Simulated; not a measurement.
# Pd2S: a trial structure relaxed, part 2 of 2

Aim: relax Pd2S from this start, TbCd2 type (P6/mmm, No. 191), and see where it ends.

DFT PBE, scalar-relativistic, plane waves, PAW. Earlier steps stand in the parts before.

### 4 Full relaxation

The input, input.yaml:

```yaml
crystal:
  lattice:
    - [4.4440067072, 0.0, 0.0]
    - [-2.2220033536, 3.848622703, 0.0]
    - [0.0, 0.0, 2.8393645175]
  atoms:
    - { symbol: Pd, position: [0.3333333333, 0.6666666667, 0.5] }
    - { symbol: Pd, position: [0.6666666667, 0.3333333333, 0.5] }
    - { symbol: S, position: [0.0, 0.0, 0.0] }
basis:
  ecutwfc: 420
kpoints:
  mp_grid: { grid: [12, 12, 16] }
hamiltonian:
  xc: pbe
scf:
  occupations: { method: gaussian, width: 0.1 }
output:
  forces: true
  stress: true
  eigenvalues: true
  write_density: true
  write_potential: true
  elf: true
  volumetric_format: npy
relax:
  adjacent_minimum: "off"
  f_tol: 0.01
  max_steps: 80
  cell: { stress_tol: 0.05 }
```

Command:

```bash
$ dft run input.yaml --threads 1 --pin off --max-ram 2560MiB --backend cpu --events-out ev --progress --plain --runs-dir out
```

Output:

```text
Warning: RAYON_NUM_THREADS=1 ignored (pool sized by the plan → 1); use --threads N
[... 9 set-up lines as earlier in the session ...]
Crystal: 3 atoms, lattice volume = 48.563 Å³
Basis set: ecut = 420 eV, 939 PW (Γ), exchange–correlation on 60×60×40 points (8 copies of the dense FFT grid, shifted against one another)
Bands: 26, of which v1, the nominal top of the filled ones, is band 21 counted from 1 (20 counted from 0)
[... 2 set-up lines as earlier in the session ...]
k-points: 171 of 2304
[... 8 set-up lines as earlier in the session ...]
SCF iter   1: F=—  HF=-14846.339657 eV  |F-HF|=—  |Δ(HF+E_count)|=         —  Δρ=5.38e-3  dr2=1.25e-2  ethr=1.77e-3  ⟨swp⟩=5.2  Hψ=19296  notcnv=0
preconditioner: auto → none  [metal: Δε(μ)=0.003 eV  Ē_g=7.820 eV  σ=0.100 eV  W_gap=0.02  n_scr=8 (ndim 8)  ℏωp=27.2 eV  f_vac=0.000  D(μ)=5.19/eV (n_scr^D=68)  sad-step TF]
SCF iter   2: F=—  HF=-14846.339529 eV  |F-HF|=—  |Δ(HF+E_count)|=   1.28e-4  Δρ=3.34e-3  dr2=8.28e-3  ethr=2.98e-5  ⟨swp⟩=1.3  Hψ=5925  notcnv=0
SCF iter   3: F=—  HF=-14846.338621 eV  |F-HF|=—  |Δ(HF+E_count)|=   9.08e-4  Δρ=6.96e-4  dr2=3.54e-4  ethr=1.97e-5  ⟨swp⟩=1.0  Hψ=4396  notcnv=0
SCF iter   4: F=—  HF=-14846.338593 eV  |F-HF|=—  |Δ(HF+E_count)|=   2.89e-5  Δρ=3.13e-4  dr2=1.94e-5  ethr=8.42e-7  ⟨swp⟩=1.3  Hψ=4541  notcnv=0
SCF iter   5: F=—  HF=-14846.338642 eV  |F-HF|=—  |Δ(HF+E_count)|=   4.94e-5  Δρ=6.63e-5  dr2=1.99e-6  ethr=4.61e-8  ⟨swp⟩=2.6  Hψ=8203  notcnv=0
SCF iter   6: F=-14846.338642 eV  HF=-14846.338642 eV  |F-HF|=4.49e-9  |Δ(HF+E_count)|=   1.57e-7  Δρ=1.03e-5  dr2=2.16e-8  ethr=2.38e-10  ⟨swp⟩=6.7  Hψ=28060  notcnv=0
SCF 1 converged in 6 iterations: F = -14846.338642 eV  dr2 = 2.16e-8
relax step   1: F+E_penalty+E_count = -14846.33864175 eV  Δ(F+E_penalty+E_count) = +0.000e0 eV  max|allowed force component| = 1.480e-16 eV/Å  Δτ_max = 0.0000 Å  P = -0.440 GPa  Ω = 48.563 Å³  (6 SCF iters, dr2 threshold 1.00e-7 eV, accepted)
Crystal: 3 atoms, lattice volume = 47.848 Å³
[... 2 set-up lines as earlier in the session ...]
iter 1 solved again at ethr=1.26e-5 eV; its pass at ethr=3.10e-3 eV (dr2=5.28e-3 eV) is discarded
SCF iter   1: F=—  HF=-14846.360386 eV  |F-HF|=—  |Δ(HF+E_count)|=         —  Δρ=4.10e-3  dr2=5.29e-3  ethr=1.26e-5  ⟨swp⟩=2.0  Hψ=24994  notcnv=0
preconditioner: auto → none  [metal: Δε(μ)=0.004 eV  Ē_g=7.868 eV  σ=0.100 eV  W_gap=0.02  n_scr=8 (ndim 8)  ℏωp=27.4 eV  f_vac=0.000  D(μ)=4.38/eV (n_scr^D=56)]
SCF iter   2: F=—  HF=-14846.359509 eV  |F-HF|=—  |Δ(HF+E_count)|=   8.77e-4  Δρ=1.51e-3  dr2=7.54e-4  ethr=1.26e-5  ⟨swp⟩=1.0  Hψ=4450  notcnv=0
SCF iter   3: F=—  HF=-14846.359435 eV  |F-HF|=—  |Δ(HF+E_count)|=   7.42e-5  Δρ=2.81e-4  dr2=2.08e-5  ethr=1.80e-6  ⟨swp⟩=1.3  Hψ=4526  notcnv=0
SCF iter   4: F=—  HF=-14846.359486 eV  |F-HF|=—  |Δ(HF+E_count)|=   5.16e-5  Δρ=4.06e-5  dr2=3.39e-7  ethr=4.96e-8  ⟨swp⟩=1.9  Hψ=5233  notcnv=0
iter 5 did not close the SCF: its close was put off for the readings that it lacked (scf_convergence_deferred on its scf_iter line)
SCF iter   5: F=-14846.359486 eV  HF=-14846.359486 eV  |F-HF|=4.07e-9  |Δ(HF+E_count)|=   1.32e-7  Δρ=5.09e-6  dr2=5.75e-9  ethr=8.07e-10  ⟨swp⟩=2.3  Hψ=6589  notcnv=0
SCF iter   6: F=-14846.359486 eV  HF=-14846.359486 eV  |F-HF|=8.79e-10  |Δ(HF+E_count)|=   5.58e-9  Δρ=1.54e-6  dr2=1.01e-9  ethr=1.37e-11  ⟨swp⟩=4.1  Hψ=22828  notcnv=0
the search or the solves at the SCF's close seem to have found levels that the self-consistency loop had missed (the run counts 1). By its estimate they hold under 1e-12 electrons; where the run keeps them, the occupations were computed again with them
SCF 2 converged in 6 iterations: F = -14846.359486 eV  dr2 = 1.01e-9
relax step   2: F+E_penalty+E_count = -14846.35948640 eV  Δ(F+E_penalty+E_count) = -2.084e-2 eV  max|allowed force component| = 1.480e-16 eV/Å  Δτ_max = 0.0000 Å  P = +0.646 GPa  Ω = 47.848 Å³  energy of the carried Pulay correction = +1.662e-4 eV  (6 SCF iters, dr2 threshold 3.00e-7 eV, accepted)
Crystal: 3 atoms, lattice volume = 48.328 Å³
iter 1 solved again at ethr=7.24e-6 eV; its pass at ethr=3.10e-3 eV (dr2=3.04e-3 eV) is discarded
SCF iter   1: F=—  HF=-14846.359916 eV  |F-HF|=—  |Δ(HF+E_count)|=         —  Δρ=1.91e-3  dr2=3.27e-3  ethr=7.24e-6  ⟨swp⟩=1.3  Hψ=21306  notcnv=0
preconditioner: auto → none  [metal: Δε(μ)=0.004 eV  Ē_g=7.805 eV  σ=0.100 eV  W_gap=0.02  n_scr=8 (ndim 8)  ℏωp=27.2 eV  f_vac=0.000  D(μ)=4.34/eV (n_scr^D=56)]
SCF iter   2: F=—  HF=-14846.359567 eV  |F-HF|=—  |Δ(HF+E_count)|=   3.49e-4  Δρ=6.99e-4  dr2=4.94e-4  ethr=7.24e-6  ⟨swp⟩=1.0  Hψ=4446  notcnv=0
SCF iter   3: F=—  HF=-14846.359496 eV  |F-HF|=—  |Δ(HF+E_count)|=   7.09e-5  Δρ=2.26e-4  dr2=3.65e-5  ethr=1.18e-6  ⟨swp⟩=1.0  Hψ=4448  notcnv=0
SCF iter   4: F=—  HF=-14846.359541 eV  |F-HF|=—  |Δ(HF+E_count)|=   4.42e-5  Δρ=3.81e-5  dr2=2.03e-7  ethr=8.68e-8  ⟨swp⟩=2.4  Hψ=6103  notcnv=0
iter 5 did not close the SCF: its close was put off for the readings that it lacked (scf_convergence_deferred on its scf_iter line)
SCF iter   5: F=-14846.359541 eV  HF=-14846.359541 eV  |F-HF|=8.22e-9  |Δ(HF+E_count)|=   9.19e-8  Δρ=8.23e-6  dr2=1.34e-8  ethr=4.84e-10  ⟨swp⟩=2.1  Hψ=7657  notcnv=0
SCF iter   6: F=-14846.359541 eV  HF=-14846.359541 eV  |F-HF|=5.95e-10  |Δ(HF+E_count)|=   1.28e-8  Δρ=1.51e-6  dr2=2.96e-10  ethr=3.18e-11  ⟨swp⟩=4.7  Hψ=22679  notcnv=0
SCF 3 converged in 6 iterations: F = -14846.359541 eV  dr2 = 2.96e-10
relax step   3: F+E_penalty+E_count = -14846.35954070 eV  Δ(F+E_penalty+E_count) = -5.429e-5 eV  max|allowed force component| = 1.480e-16 eV/Å  Δτ_max = 0.0000 Å  P = -0.687 GPa  Ω = 48.328 Å³  energy of the carried Pulay correction = +1.696e-5 eV  (6 SCF iters, dr2 threshold 3.00e-7 eV, accepted)
[... 12 lines left out ...]
relax step   4: F+E_penalty+E_count = -14846.36043581 eV  Δ(F+E_penalty+E_count) = -8.951e-4 eV  max|allowed force component| = 1.480e-16 eV/Å  Δτ_max = 0.0000 Å  P = +0.011 GPa  Ω = 48.063 Å³  energy of the carried Pulay correction = +9.706e-5 eV  (6 SCF iters, dr2 threshold 3.00e-7 eV, accepted)
[... 12 lines left out ...]
relax step   5: F+E_penalty+E_count = -14846.36026440 eV  Δ(F+E_penalty+E_count) = +1.714e-4 eV  max|allowed force component| = 1.850e-16 eV/Å  Δτ_max = 0.0000 Å  P = +0.012 GPa  Ω = 48.063 Å³  stress off target by 5.57e-2 GPa  SCF on the basis re-selected at this cell (its energy is not comparable with the rows above)  (6 SCF iters)
[... 14 lines left out ...]
relax step   6: F+E_penalty+E_count = -14846.36026553 eV  Δ(F+E_penalty+E_count) = -1.135e-6 eV  max|allowed force component| = 1.480e-16 eV/Å  Δτ_max = 0.0000 Å  P = -0.003 GPa  Ω = 48.071 Å³  energy of the carried Pulay correction = -1.871e-6 eV  (6 SCF iters, accepted)
iter 1 solved again at ethr=8.26e-8 eV; its pass at ethr=3.10e-3 eV (dr2=3.47e-5 eV) is discarded
SCF iter   1: F=—  HF=-14846.360220 eV  |F-HF|=—  |Δ(HF+E_count)|=         —  Δρ=1.59e-6  dr2=5.89e-10  ethr=8.26e-8  ⟨swp⟩=2.9  Hψ=29473  notcnv=0
eigensolver tolerance schedule: the retry pair's looser diagonalisation over-reported the residual by 58886.12 of it (diagonalisation noise at an unbounded share of the residual, at the tolerance the schedule requests for it); recorded, not acted on — ethr = c·dr2/N_el stays at c = 1.0e-1
SCF iter   2: F=—  HF=-14846.360268 eV  |F-HF|=—  |Δ(HF+E_count)|=   4.82e-5  Δρ=9.96e-7  dr2=2.55e-10  ethr=1.40e-12  ⟨swp⟩=3.0  Hψ=10104  notcnv=0
SCF iter   3: F=—  HF=-14846.360268 eV  |F-HF|=—  |Δ(HF+E_count)|=  3.64e-11  Δρ=6.45e-7  dr2=9.51e-11  ethr=1.00e-12  ⟨swp⟩=1.0  Hψ=4446  notcnv=0
iter 4 did not close the SCF: its close was put off for the readings that it lacked (scf_convergence_deferred on its scf_iter line)
SCF iter   4: F=-14846.360268 eV  HF=-14846.360268 eV  |F-HF|=3.64e-12  |Δ(HF+E_count)|=  1.09e-11  Δρ=1.03e-7  dr2=2.00e-12  ethr=1.00e-12  ⟨swp⟩=1.0  Hψ=4446  notcnv=0
iter 5 did not close the SCF: its close was put off for the readings that it lacked (scf_convergence_deferred on its scf_iter line)
SCF iter   5: F=-14846.360268 eV  HF=-14846.360268 eV  |F-HF|=3.64e-12  |Δ(HF+E_count)|=  3.64e-12  Δρ=6.27e-8  dr2=1.18e-12  ethr=1.00e-12  ⟨swp⟩=1.0  Hψ=4446  notcnv=0
iter 6 did not close the SCF: its close was put off for the readings that it lacked (scf_convergence_deferred on its scf_iter line)
SCF iter   6: F=-14846.360268 eV  HF=-14846.360268 eV  |F-HF|=0.00e0  |Δ(HF+E_count)|=    0.00e0  Δρ=3.44e-8  dr2=3.34e-13  ethr=1.00e-12  ⟨swp⟩=1.0  Hψ=4446  notcnv=0
iter 7 did not close the SCF: its close was put off for the readings that it lacked (scf_convergence_deferred on its scf_iter line)
SCF iter   7: F=-14846.360268 eV  HF=-14846.360268 eV  |F-HF|=0.00e0  |Δ(HF+E_count)|=    0.00e0  Δρ=1.35e-8  dr2=4.83e-14  ethr=1.00e-12  ⟨swp⟩=1.0  Hψ=4446  notcnv=0
SCF iter   8: F=-14846.360268 eV  HF=-14846.360268 eV  |F-HF|=3.64e-12  |Δ(HF+E_count)|=    0.00e0  Δρ=6.01e-9  dr2=8.99e-15  ethr=1.00e-12  ⟨swp⟩=2.0  Hψ=11693  notcnv=0
SCF 7 converged in 8 iterations: F = -14846.360268 eV  dr2 = 8.99e-15
relax step   7: F+E_penalty+E_count = -14846.36026792 eV  Δ(F+E_penalty+E_count) = -2.381e-6 eV  max|allowed force component| = 1.542e-16 eV/Å  Δτ_max = 0.0000 Å  P = -0.003 GPa  Ω = 48.071 Å³  stress off target by 7.29e-3 GPa  SCF on the basis re-selected at this cell (its energy is not comparable with the rows above)  (8 SCF iters)
basis re-selected at this cell: Δ(F+E_penalty+E_count) = -2.381e-6 eV, ΔP = -0.000 GPa vs the last step (what re-selecting the basis moved, of the pressure what is left beyond the Pulay correction that the steps carried, after the strain that the cell walked since its last selection, with what the two solves' SCF thresholds leave and, on support functions, any second-order correction that the steps lacked; it is no measure of the basis error at this ecutwfc). The dense FFT grid was sized anew with the basis: this SCF ran on 30×30×20 points, the steps before it on 32×32×20, so part of this shift can come from that change (see relax.cell in the input reference). This SCF's stress stands 7.29e-3 GPa from its target on what of the cell is left free (relax.cell.stress_tol is 5.00e-2 GPa) and its largest allowed force component is 1.54e-16 eV/Å (relax.f_tol is 1.00e-2 eV/Å): within both
SCF converged after 8 iterations
Free energy (F): -14846.360268 eV
Harris-Foulkes:  -14846.360268 eV  (|F-HF|=3.64e-12)
Internal energy: -14846.338133 eV  (E = F + TS)
E sigma→0 (E₀):  -14846.349200 eV
Entropy (-TS):   -0.022135 eV (-7.378 meV/atom)
Fermi energy:    15.042444 eV
--- Per-component energies (eV) ---
  E_band       = -387.194736
  E_kinetic    = 1132.426304
  E_local      = -4629.678919  (includes V_loc(G=0)·N_el)
  E_nonlocal   = 466.887867
  E_hartree    = 1908.746177
  E_xc         = -432.018141
  E_vxc        = -507.488596  (∫ρ·V_xc dr)
  E_paw        = -8102.724463  (= ΣΔE_a)
  E_vpaw       = -666.834136  (= ΣTr[D̂ρ^β])
  E_aug_tail   = 0.000390  (compensation charges beyond the density's cutoff)
  E_ewald      = -5189.977348
  E_smearing   = -0.022135  (= −TS)
  E_closure    = 0.000000  (closes the sum)
  Σ components = -14846.360268   (vs F -14846.360268, Δ=0.00e0)
--- Forces (eV/Å), atoms counted from 1 ---
  atom   1  Pd    -0.00000000    -0.00000000     0.00000000
  atom   2  Pd     0.00000000     0.00000000    -0.00000000
  atom   3  S      0.00000000     0.00000000     0.00000000
  max |Σ_I F_I| component: 5.55e-17 eV/Å
--- Stress (GPa, compression-positive) ---
       -0.001400      -0.000000       0.000000
       -0.000000      -0.001400       0.000000
        0.000000       0.000000      -0.007290
  P = ⅓ Tr σ = -0.0034 GPa (-0.034 kbar)
--- Band table (eV; the first three rows and the last of 171) ---
  k-point 0: bands = ["-68.8300", "-68.7687", "-34.7227", "-34.7227", "-34.4462", "-34.4462", "-34.4209", "-34.3663", "0.7309", "9.8179", "9.8179", "10.8212", "11.9638", "12.3031", "12.3031", "12.9219", "13.4365", "13.4365", "14.4825", "14.4825", "15.5985", "15.5985", "16.5141", "18.9105", "18.9105", "23.3557"]
  k-point 1: bands = ["-68.8293", "-68.7680", "-34.7219", "-34.7219", "-34.4455", "-34.4455", "-34.4294", "-34.3742", "0.7912", "9.8609", "9.8609", "10.9029", "12.0733", "12.2970", "12.2970", "12.9262", "13.3357", "13.3357", "14.4033", "14.4033", "15.6227", "15.6227", "16.1673", "19.0915", "19.0915", "23.3741"]
  k-point 2: bands = ["-68.8273", "-68.7661", "-34.7195", "-34.7195", "-34.4533", "-34.4436", "-34.4436", "-34.3968", "0.9695", "9.9876", "9.9876", "11.0983", "12.2642", "12.2642", "12.3937", "12.9347", "13.0928", "13.0928", "14.1967", "14.1967", "15.3990", "15.6703", "15.6703", "19.5897", "19.5897", "23.4286"]
  k-point 170: bands = ["-68.7816", "-68.7816", "-34.7304", "-34.6064", "-34.6064", "-34.5649", "-34.5649", "-34.3978", "3.0918", "8.7500", "10.4132", "10.4132", "11.6233", "12.1716", "12.1716", "12.3010", "13.6273", "14.3624", "14.3624", "14.9009", "14.9009", "15.1290", "18.7455", "18.7455", "20.6996", "20.6996"]
--- Relaxed structure (5 steps of the walk, 5 accepted, 2 SCFs on fresh bases) ---
  F+E_penalty+E_count = -14846.36026792 eV   max|allowed force component| = 1.542e-16 eV/Å   (the final SCF, on the basis selected at the relaxed cell)
  cell:  # Å, volume = 48.0713 Å³
    - [4.48797165976674, -6.353556675560162e-34, -1.2511619299564626e-33]
    - [-2.24398582988337, 3.8866974688226077, -2.6234458679025326e-33]
    - [-1.1990884657601269e-33, -2.39700594669041e-33, 2.7558463289690778]
  atoms:
    - { symbol: Pd, position: [0.3333333333333333, 0.6666666666666666, 0.5] }
    - { symbol: Pd, position: [0.6666666666666666, 0.3333333333333333, 0.5] }
    - { symbol: S, position: [-5.784017573422296e-35, -2.7801142454879026e-35, 8.236092143148846e-84] }
```

Wall time 90 s (1 thread of Arm Neoverse V1, shared host); peak memory 0.45 GiB.

Relaxation path:

| step | energy from step 1 (eV/cell) | largest force component (eV/Å) | pressure (GPa) | volume (Å³) |
| --- | --- | --- | --- | --- |
| 1 | 0.0000 | 0.0000 | -0.44 | 48.56 |
| 2 | -0.0208 | 0.0000 | 0.65 | 47.85 |
| 3 | -0.0209 | 0.0000 | -0.69 | 48.33 |
| 4 | -0.0218 | 0.0000 | 0.01 | 48.06 |
| 5 | -0.0216 | 0.0000 | 0.01 | 48.06 |
| 6 | -0.0216 | 0.0000 | 0.00 | 48.07 |
| 7 | -0.0216 | 0.0000 | 0.00 | 48.07 |

Step 1 is the start. Steps 5, 7 each repeat the geometry before them on a plane-wave basis chosen anew, so the energy can jump there without any move.

|  | before | after | change |
| --- | --- | --- | --- |
| a (Å) | 4.444 | 4.488 | +1.0 % |
| b (Å) | 4.444 | 4.488 | +1.0 % |
| c (Å) | 2.839 | 2.756 | -2.9 % |
| volume (Å³/atom) | 16.19 | 16.02 | -1.0 % |
| shortest distance (Å) | 2.566 | 2.591 | +1.0 % |
| space group (0.01 Å) | P6/mmm | P6/mmm | same |

Forces and stress were held to the start's 24 operations: a distortion of lower symmetry was not tested.

Density in a lattice plane of the grid's cell (edges 4.49 and 4.49 Å, at 0.500 of the third edge), which holds Pd.

Values in e/Å³, 12 rows by 12 columns:
```
 0.22  0.18  0.15  0.20  0.42  0.74  0.74  0.41  0.20  0.15  0.18  0.22
 0.16  0.15  0.22  0.73  2.85  4.53  2.69  0.70  0.22  0.15  0.16  0.18
 0.14  0.20  0.73  4.84 10.57 10.54  4.60  0.72  0.20  0.14  0.15  0.15
 0.20  0.42  2.85 10.57 13.61 10.48  2.97  0.45  0.21  0.20  0.22  0.20
 0.32  0.74  4.53 10.54 10.48  4.78  0.90  0.34  0.45  0.72  0.70  0.41
 0.39  0.74  2.69  4.60  2.97  0.90  0.44  0.90  2.97  4.60  2.69  0.74
 0.32  0.41  0.70  0.72  0.45  0.34  0.90  4.78 10.48 10.54  4.53  0.74
 0.20  0.20  0.22  0.20  0.21  0.45  2.97 10.48 13.61 10.57  2.85  0.42
 0.14  0.15  0.15  0.14  0.20  0.72  4.60 10.54 10.57  4.84  0.73  0.20
 0.16  0.18  0.16  0.15  0.22  0.70  2.69  4.53  2.85  0.73  0.22  0.15
 0.22  0.22  0.18  0.15  0.20  0.41  0.74  0.74  0.42  0.20  0.15  0.18
 0.26  0.22  0.16  0.14  0.20  0.32  0.39  0.32  0.20  0.14  0.16  0.22
```
Columns run along the first of these edges and rows up along the second, over one cell in 12 and 12 even steps from the bottom left corner. Atoms in the plane (fractional): Pd at (0.33, 0.67), Pd at (0.67, 0.33).

ELF in the same plane.

Ten even steps from ' ' (0.11) to '@' (0.52):
```
--::::..        ..::::--::::....        ..::::--
::....        ..--==++++++--::..        ..::::::
....        ::++##%%@@%%##++--..        ........
        ..--**%%@@@@@@@@@@##--..                
      ..--##@@@@%%##%%@@@@##--..                
    ..--##@@@@**====##@@@@**::..                
....::**@@@@##==--++%%@@##==::....              
..::==##@@@@##****%%@@%%++--::......::::::......
::::==##@@@@@@@@@@@@%%++--::::--==++****++==--::
::::==**%%@@@@@@%%**==--::--==**%%@@@@@@%%**==::
::::--==++****++==--::::--++%%@@@@@@@@@@@@##==::
........::::::......::--++%%@@%%****##@@@@##==::
..              ....::==##@@%%++--==##@@@@**::..
                  ..::**@@@@##====**@@@@##--..  
                  ..--##@@@@%%##%%@@@@##--..    
                  ..--##@@@@@@@@@@%%**--..      
..........        ..--++##%%@@%%##++::        ..
::::::::..        ..::--++++++==--..        ....
----::::..        ....::::--::::..        ..::::
----::....      ....::::::::::....      ....::--
```
Columns run along the first of these edges and rows up along the second, over one cell in 24 and 20 even steps from the bottom left corner. Atoms in the plane (fractional): Pd at (0.33, 0.67), Pd at (0.67, 0.33).

Both are smooth fields of the valence electrons: close to the nuclei they are not physical.

Maxima of ELF outside the ion cores: 0.85 in the shell around S, 0.8 Å from S.

### 5 Variant: mp_grid.grid [15, 15, 20]

The input, input.yaml:

```yaml
crystal:
  lattice:
    - [4.4879716598, 0.0, 0.0]
    - [-2.2439858299, 3.8866974688, 0.0]
    - [0.0, 0.0, 2.755846329]
  atoms:
    - { symbol: Pd, position: [0.3333333333, 0.6666666667, 0.5] }
    - { symbol: Pd, position: [0.6666666667, 0.3333333333, 0.5] }
    - { symbol: S, position: [0.0, 0.0, 0.0] }
basis:
  ecutwfc: 420
kpoints:
  mp_grid: { grid: [15, 15, 20] }
hamiltonian:
  xc: pbe
scf:
  occupations: { method: gaussian, width: 0.1 }
output:
  forces: true
  eigenvalues: true
  stress: true
```

Command:

```bash
$ dft run input.yaml --threads 1 --pin off --max-ram 2560MiB --backend cpu --events-out ev --progress --plain --runs-dir out
```

Output, cut to the lines that bear on the results:

```text
Warning: RAYON_NUM_THREADS=1 ignored (pool sized by the plan → 1); use --threads N
[...]
[... 4 set-up lines as earlier in the session ...]
[...]
Crystal: 3 atoms, lattice volume = 48.071 Å³
Basis set: ecut = 420 eV, 939 PW (Γ), exchange–correlation on 60×60×40 points (8 copies of the dense FFT grid, shifted against one another)
Bands: 26, of which v1, the nominal top of the filled ones, is band 21 counted from 1 (20 counted from 0)
[... 2 set-up lines as earlier in the session ...]
k-points: 297 of 4500
[...]
SCF iter   1: F=—  HF=-14846.352557 eV  |F-HF|=—  |Δ(HF+E_count)|=         —  Δρ=4.74e-3  dr2=5.91e-3  ethr=1.77e-3  ⟨swp⟩=5.2  Hψ=33599  notcnv=0
[...]
SCF iter   6: F=-14846.352247 eV  HF=-14846.352247 eV  |F-HF|=5.95e-9  |Δ(HF+E_count)|=   6.09e-8  Δρ=8.04e-6  dr2=1.19e-8  ethr=2.38e-10  ⟨swp⟩=5.4  Hψ=29607  notcnv=0
[...]
SCF converged after 6 iterations
Free energy (F): -14846.352247 eV
[...]
E sigma→0 (E₀):  -14846.339209 eV
Entropy (-TS):   -0.026075 eV (-8.692 meV/atom)
Fermi energy:    15.033168 eV
[...]
--- Forces (eV/Å), atoms counted from 1 ---
  atom   1  Pd     0.00000000    -0.00000000     0.00000000
  atom   2  Pd    -0.00000000     0.00000000     0.00000000
  atom   3  S      0.00000000    -0.00000000     0.00000000
[...]
--- Stress (GPa, compression-positive) ---
        0.010627       0.000000       0.000000
        0.000000       0.010627       0.000000
        0.000000       0.000000       0.413660
  P = ⅓ Tr σ = 0.1450 GPa (1.450 kbar)
--- Band table (eV; the first three rows and the last of 297) ---
[... band rows left out ...]
[...]
```

Wall time 18 s (1 thread of Arm Neoverse V1, shared host); peak memory 0.51 GiB.

| run | ending | energy change | pressure (GPa) | gap (eV) | force (eV/Å) | cycles | time |
| --- | --- | --- | --- | --- | --- | --- | --- |
| step 4 | converged | 0 | 0.0 | 0.00 | 0.00 | - | 90 s |
| variant | converged | +2.7 meV/atom | 0.1 | 0.00 | 0.00 | 6 | 18 s |

Changing the k-point mesh moves the energy by +2.7 meV/atom. Sampling errors of the energy have no fixed sign.

### 6 Results

What follows sums up all 2 parts. Changes of volume or cell count from the first structure of part 1.

Formation energies count from the elements, computed with the same settings in runs not shown here.

```
                          quantity                                                                       value
                              cell  a = 4.488 Å, b = 4.488 Å, c = 2.756 Å, α = 90.00°, β = 90.00°, γ = 120.00°
                       space group                                                            P6/mmm (No. 191)
                            volume                                                               16.02 Å³/atom
                   gap on the mesh                                                                none (metal)
formation energy from the elements                                                              +0.471 eV/atom
```

**Reading.** The space group stayed P6/mmm, and from the first guess the volume went from 15.29 to 16.02 Å³/atom. The formation energy of +0.47 eV/atom is positive, so the elements lie lower than this structure; another structure of the compound can lie lower.
